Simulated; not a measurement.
# TlTe3P: one candidate structure

Aim: relax TlTe3P from this start, hexagonal perovskite (2H) type (P6_3/mmc, No. 194), and see where it ends.

Program: an electronic-structure code. Level of theory: DFT PBE, scalar-relativistic, plane waves, PAW. These are calculated values, not measurements.

## Step 1: The system as given

Symmetry: P6_3/mmc, No. 194, hexagonal system. The conventional cell has a = 7.358 Å, b = 7.358 Å, c = 6.286 Å, α = 90.00°, β = 90.00°, γ = 120.00°. Tl (site symmetry -6m2) has 12 Te at 3.69 to 3.95 Å as nearest neighbours. Te (site symmetry mm2) has 2 P at 2.44 Å as nearest neighbours. P (site symmetry -3m) has 6 Te at 2.44 Å as nearest neighbours.

Structure file:

```
Tl Te P
1.0
     7.35790    0.00000    0.00000
    -3.67895    6.37212    0.00000
     0.00000    0.00000    6.28623
Tl Te P
2 6 2
Direct
  0.33333 0.66667 0.75000
  0.66667 0.33333 0.25000
  0.14600 0.29200 0.25000
  0.85400 0.14600 0.75000
  0.85400 0.70800 0.75000
  0.14600 0.85400 0.25000
  0.70800 0.85400 0.25000
  0.29200 0.14600 0.75000
  0.00000 0.00000 0.50000
  0.00000 0.00000 0.00000
```

This is candidate A: hexagonal perovskite (2H) type (P6_3/mmc, No. 194).

## Step 2: Quick check of gap, pressure and forces (candidate A)

Input file input.yaml:

```yaml
crystal:
  lattice:
    - [7.3578950462, 0.0, 0.0]
    - [-3.6789475231, 6.3721240284, 0.0]
    - [0.0, 0.0, 6.2862300484]
  atoms:
    - { symbol: Tl, position: [0.3333333333, 0.6666666667, 0.75] }
    - { symbol: Tl, position: [0.6666666667, 0.3333333333, 0.25] }
    - { symbol: Te, position: [0.146, 0.2919999999, 0.25] }
    - { symbol: Te, position: [0.854, 0.146, 0.75] }
    - { symbol: Te, position: [0.854, 0.7080000001, 0.75] }
    - { symbol: Te, position: [0.146, 0.854, 0.25] }
    - { symbol: Te, position: [0.7080000001, 0.854, 0.25] }
    - { symbol: Te, position: [0.2919999999, 0.146, 0.75] }
    - { symbol: P, position: [0.0, 0.0, 0.5] }
    - { symbol: P, position: [0.0, 0.0, 0.0] }
basis:
  ecutwfc: 420
kpoints:
  mp_grid: { grid: [3, 3, 4] }
hamiltonian:
  xc: pbe
scf:
  occupations: { method: gaussian, width: 0.1 }
  lower_state_search: "off"
output:
  forces: true
  stress: true
  eigenvalues: true
```

The run is started by

```
$ dft run input.yaml --threads 1 --pin off --max-ram 2560MiB --backend cpu --events-out ev --progress --plain --runs-dir out
```

The program printed (excerpt; [...] marks lines left out):

```text
Warning: RAYON_NUM_THREADS=1 ignored (pool sized by the plan → 1); use --threads N
[...]
Pseudopotentials: kind: paw
Pseudopotential: Tl, paw, valence charge 13, recommended cutoff 420 eV (normal), Tl.paw
Pseudopotential: Te, paw, valence charge 16, recommended cutoff 420 eV (normal), Te.paw
Pseudopotential: P, paw, valence charge 5, recommended cutoff 420 eV (normal), P.paw
Functional definition: PBE
[...]
Crystal: 10 atoms, lattice volume = 294.733 Å³
Basis set: ecut = 420 eV, 5793 PW (Γ), exchange–correlation on 100×100×90 points (8 copies of the dense FFT grid, shifted against one another)
Bands: 80, of which v1, the nominal top of the filled ones, is band 66 counted from 1 (65 counted from 0)
[...]
Entropy (-TS):   -0.006863 eV (-0.686 meV/atom)
Fermi energy:    8.833237 eV
[...]
--- Forces (eV/Å), atoms counted from 1 ---
  atom   1  Tl     0.00000000     0.00000000    -0.00000000
  atom   2  Tl     0.00000000    -0.00000000     0.00000000
  atom   3  Te     0.00000000     4.49331897     0.00000000
  atom   4  Te    -3.89132838     2.24665949     0.00000000
  atom   5  Te    -0.00000000    -4.49331897    -0.00000000
  atom   6  Te     3.89132838    -2.24665949    -0.00000000
  atom   7  Te    -3.89132838    -2.24665949    -0.00000000
  atom   8  Te     3.89132838     2.24665949     0.00000000
[...]
--- Stress (GPa, compression-positive) ---
       12.814828       0.000000       0.000000
        0.000000      12.814828       0.000000
        0.000000       0.000000      10.290333
  P = ⅓ Tr σ = 11.9733 GPa (119.733 kbar)
--- Band table (eV; the first three rows and the last of 9) ---
[...]
```

Wall time 20 s (1 thread of Intel Xeon at 2.70GHz, shared host); peak memory 0.61 GiB.

The probe gives pressure 12.0 GPa, largest force 4.49 eV/Å, gap on this mesh none (metal). Stress or forces are large, so a loose relaxation on a coarse mesh comes first.

(Part 1 of 3 ends here.)
